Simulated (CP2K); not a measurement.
# CH6BFSi (SMILES C[SiH2]BF) at GFN1-xTB

Aim: the vertical ionisation energy of CH6BFSi at GFN1-xTB, from 2 runs. 

Program for the calculation: CP2K 2026.2.

1 further run of the same task is left out (it didn't finish).

### Step 1. The molecule

CH6BFSi has 10 atoms, charge 0, and is taken as a singlet. As SMILES, `C[SiH2]BF`. The shape is that of a GFN2-xTB optimisation. This is one conformer, not always the lowest.

Bond lengths: C1–Si2 1.909 Å, Si2–B3 1.979 Å, B3–F4 1.318 Å, C1–H5 1.087 Å, C1–H6 1.086 Å, C1–H7 1.087 Å, Si2–H8 1.475 Å, Si2–H9 1.473 Å, B3–H10 1.181 Å. Some angles: C1–Si2–B3 110.8°, Si2–B3–F4 119.7°, C1–Si2–H8 106.7°, C1–Si2–H9 107.0°, B3–Si2–H8 112.9°, B3–Si2–H9 113.8°, Si2–C1–H5 111.5°, Si2–C1–H6 111.2°, Si2–C1–H7 111.1°, Si2–B3–H10 126.8°.

### Step 2. Energy and forces at GFN1-xTB

run.inp reads:

```
&GLOBAL
  PROJECT run
  RUN_TYPE ENERGY_FORCE
  PRINT_LEVEL MEDIUM
&END

&FORCE_EVAL
  METHOD QUICKSTEP
  &DFT
    CHARGE 0
    MULTIPLICITY 1
    # Quickstep
    &QS
      METHOD XTB
      EPS_DEFAULT 1.0E-10
      &XTB
        GFN_TYPE 1
        CHECK_ATOMIC_CHARGES F
      &END
    &END
    &POISSON
      PERIODIC NONE
      POISSON_SOLVER ANALYTIC
    &END
    # self-consistent field
    &SCF
      SCF_GUESS ATOMIC
      EPS_SCF 1.0E-06
      MAX_SCF 80
      &DIAGONALIZATION
        ALGORITHM STANDARD
      &END
      &MIXING
        METHOD BROYDEN_MIXING
        ALPHA 0.4
        NBUFFER 8
      &END
    &END
    # extra output
    &PRINT
      &MOMENTS
        PERIODIC F
        REFERENCE COM
        MAX_MOMENT 1
      &END
      &MO ON
        ENERGIES T
        OCCUPATION_NUMBERS T
        NDIGITS 6
        &EACH
          QS_SCF 0
        &END
        ADD_LAST NUMERIC
      &END
      &HIRSHFELD OFF
      &END
    &END
  &END
  # atoms, cell and kinds
  &SUBSYS
    # box in angstrom
    &CELL
      ABC [angstrom] 14.9 13 13.1
      PERIODIC NONE
    &END
    &COORD
      C      5.894985     7.083260     5.806325
      Si     7.179825     6.318000     6.992865
      B      8.849445     5.873540     6.027725
      F      8.819105     5.002260     5.039845
      H      6.268175     7.997740     5.351945
      H      4.975085     7.327290     6.328455
      H      5.646365     6.395320     5.002575
      H      6.539805     5.139730     7.607205
      H      7.368755     7.274640     8.097425
      H      9.924915     6.315120     6.233685
    &END
  &END
  &PRINT
    &FORCES ON
    &END
  &END
&END
```

Run with:

```bash
$ OMP_NUM_THREADS=1 cp2k.psmp -i run.inp -o run.out
```

The log of the run:

```text
CP2K| version string:                                       CP2K version 2026.2
[...]
 GLOBAL| Method name                                                        CP2K
[...]
 GLOBAL| Run type                                                   ENERGY_FORCE
[...]
                             - Atoms:                                         10
[...]
                             - Spherical basis functions:                     33
[...]
 Number of electrons:                                                         24
[...]
     1 NoMix/Diag. 0.40E+00    0.0     0.45500969       -13.7113461570 -1.37E+01
[...]
    63 Broy./Diag. 0.40E+00    0.0     0.00000084       -13.7572135794 -3.43E-07
  *** SCF run converged in    63 steps ***
[...]
 TB_DIPOLE| Moment [Debye]         -0.41165061       1.03789652       0.47196146
 TB_DIPOLE| Derivative [a.u.]       0.00000000       0.00000000       0.00000000
[...]
 ENERGY| Total FORCE_EVAL ( QS ) energy [hartree]            -13.757213725734140
 FORCES| Atomic forces [hartree/bohr]
 FORCES|   Atom     x               y               z               |f|
 FORCES|      1  1.01513272E-02 -5.52585199E-03  8.88799727E-03   1.45801571E-02
 FORCES|      2 -1.21225726E-02 -3.64243862E-04  6.40444232E-03   1.37151858E-02
 FORCES|      3 -3.39916807E-03  1.03978288E-02  1.71957008E-02   2.03804149E-02
 FORCES|      4 -3.04953761E-06 -1.40712404E-02 -1.70427106E-02   2.21009909E-02
 FORCES|      5 -6.21834249E-04  4.86314645E-03 -3.93615828E-03   6.28730572E-03
 FORCES|      6 -6.81270278E-03  2.53927031E-03  6.15693122E-04   7.29656706E-03
 FORCES|      7 -3.22514612E-03 -1.60363015E-03 -5.59699338E-03   6.65578936E-03
 FORCES|      8  2.26502840E-03  3.53242256E-03 -1.75125574E-03   4.54700555E-03
 FORCES|      9  1.22694571E-03 -2.88892392E-03 -3.23073433E-03   4.50432253E-03
 FORCES|     10  1.25411720E-02  3.12122224E-03 -1.54598119E-03   1.30158781E-02
 FORCES| Sum    -1.04083409E-17 -1.99926881E-16  1.50704102E-16
 FORCES| Total atomic force                                       2.50580960E-16
[...]
```

It took 0.3 s on 1 thread of Arm Neoverse V2, shared host.

### Step 3. The doublet cation at the same level

qs.inp reads:

```
&GLOBAL
  PROJECT qs
  RUN_TYPE ENERGY_FORCE
  PRINT_LEVEL MEDIUM
&END GLOBAL
&FORCE_EVAL
  METHOD QS
  &DFT
    CHARGE 1
    MULTIPLICITY 2
    UKS T
    ! Quickstep
    &QS
      METHOD XTB
      EPS_DEFAULT 1.0E-10
      &XTB
        GFN_TYPE 1
        CHECK_ATOMIC_CHARGES F
      &END XTB
    &END QS
    &POISSON
      PERIODIC NONE
      POISSON_SOLVER ANALYTIC
    &END POISSON
    &SCF
      SCF_GUESS ATOMIC
      EPS_SCF 1.0E-06
      MAX_SCF 50
      &OT ON
        MINIMIZER DIIS
        PRECONDITIONER FULL_ALL
      &END OT
      &OUTER_SCF
        EPS_SCF 1.0E-06
        MAX_SCF 10
      &END OUTER_SCF
    &END SCF
    &PRINT
      &MOMENTS
        PERIODIC F
        REFERENCE COM
        MAX_MOMENT 1
      &END MOMENTS
      &MO_CUBES
        NLUMO 3
        NHOMO -1
        WRITE_CUBE F
      &END MO_CUBES
      &HIRSHFELD OFF
      &END HIRSHFELD
    &END PRINT
  &END DFT
  &SUBSYS
    &CELL
      ABC [angstrom] 14.9 13 13.1
      PERIODIC NONE
    &END CELL
    &COORD
      C      5.894985     7.083260     5.806325
      Si     7.179825     6.318000     6.992865
      B      8.849445     5.873540     6.027725
      F      8.819105     5.002260     5.039845
      H      6.268175     7.997740     5.351945
      H      4.975085     7.327290     6.328455
      H      5.646365     6.395320     5.002575
      H      6.539805     5.139730     7.607205
      H      7.368755     7.274640     8.097425
      H      9.924915     6.315120     6.233685
    &END COORD
  &END SUBSYS
  &PRINT
    &FORCES ON
    &END FORCES
  &END PRINT
&END FORCE_EVAL
```

Run with:

```bash
$ OMP_NUM_THREADS=1 cp2k.psmp -i qs.inp -o qs.out
```

The log of the run:

```text
CP2K| version string:                                       CP2K version 2026.2
[...]
 GLOBAL| Method name                                                        CP2K
[...]
 GLOBAL| Run type                                                   ENERGY_FORCE
[...]
                             - Atoms:                                         10
[...]
                             - Spherical basis functions:                     33
[...]
 Number of electrons:                                                         12
[...]
     1 OT DIIS     0.15E+00    0.0     0.05130975       -13.1189541871 -1.31E+01
[...]
    17 OT DIIS     0.15E+00    0.0     0.00000087       -13.2304037823 -3.90E-09
  *** SCF run converged in    17 steps ***
[...]
 TB_DIPOLE| Moment [Debye]         -0.08899767       2.01844479       1.46101319
 TB_DIPOLE| Derivative [a.u.]       0.00000000       0.00000000       0.00000000
[...]
 ENERGY| Total FORCE_EVAL ( QS ) energy [hartree]            -13.230403782472701
 FORCES| Atomic forces [hartree/bohr]
 FORCES|   Atom     x               y               z               |f|
 FORCES|      1  1.41472076E-02 -2.46593040E-03 -5.87017578E-03   1.55139698E-02
 FORCES|      2 -3.44085779E-02  7.71134592E-03  2.49241132E-02   4.31813213E-02
 FORCES|      3  1.72917064E-02 -1.64434050E-02 -2.64549240E-02   3.56265587E-02
 FORCES|      4 -5.72799983E-03  7.09748993E-03  9.82037862E-03   1.34023946E-02
 FORCES|      5 -1.77401420E-04  5.90785407E-03 -4.25703803E-03   7.28399504E-03
 FORCES|      6 -4.35039744E-03  3.20167470E-04  7.19785445E-03   8.41650602E-03
 FORCES|      7 -2.69274620E-03 -3.18523847E-03 -6.06450094E-03   7.36035310E-03
 FORCES|      8  7.04539357E-03 -2.52672922E-03 -2.09997110E-03   7.77378992E-03
 FORCES|      9  4.71081083E-03 -1.71166410E-03 -2.66046235E-03   5.67446849E-03
 FORCES|     10  4.16200427E-03  5.29610982E-03  5.46472585E-03   8.67377008E-03
 FORCES| Sum    -1.86482774E-16 -2.16840434E-17  2.17707796E-16
 FORCES| Total atomic force                                       2.87476446E-16
[...]
```

Wall time 0.48 s (1 thread of Arm Neoverse V2, shared host).

### Step 4. What came out

At GFN1-xTB:

| quantity | value |
| --- | --- |
| singlet CH6BFSi: total energy | -13.75721 Eh |
| singlet CH6BFSi: dipole moment (from atomic charges alone) | 1.21 D |
| singlet CH6BFSi: HOMO energy | -11.43 eV |
| singlet CH6BFSi: dispersion energy | -7.04 kJ/mol |
| singlet CH6BFSi: largest force on an atom | 1.136 eV/Å |
| doublet cation: total energy | -13.23040 Eh |
| doublet cation: HOMO energy (highest over α and β) | -17.25 eV |
| doublet cation: dispersion energy | -7.04 kJ/mol |
| doublet cation: largest force on an atom | 2.220 eV/Å |
| vertical ionisation energy (to the doublet cation) | 14.335 eV |

**Reading.** Removing an electron at fixed nuclei costs 14.34 eV (1383 kJ/mol). The largest force (singlet CH6BFSi) is 1.14 eV/Å: the shape isn't a stationary point for this species at this level. xTB total energies overstate such differences by several eV unless an empirical shift is taken off; none is applied here. The dipole (singlet CH6BFSi) comes from point charges on the atoms alone, without atomic dipoles, so it is partial.
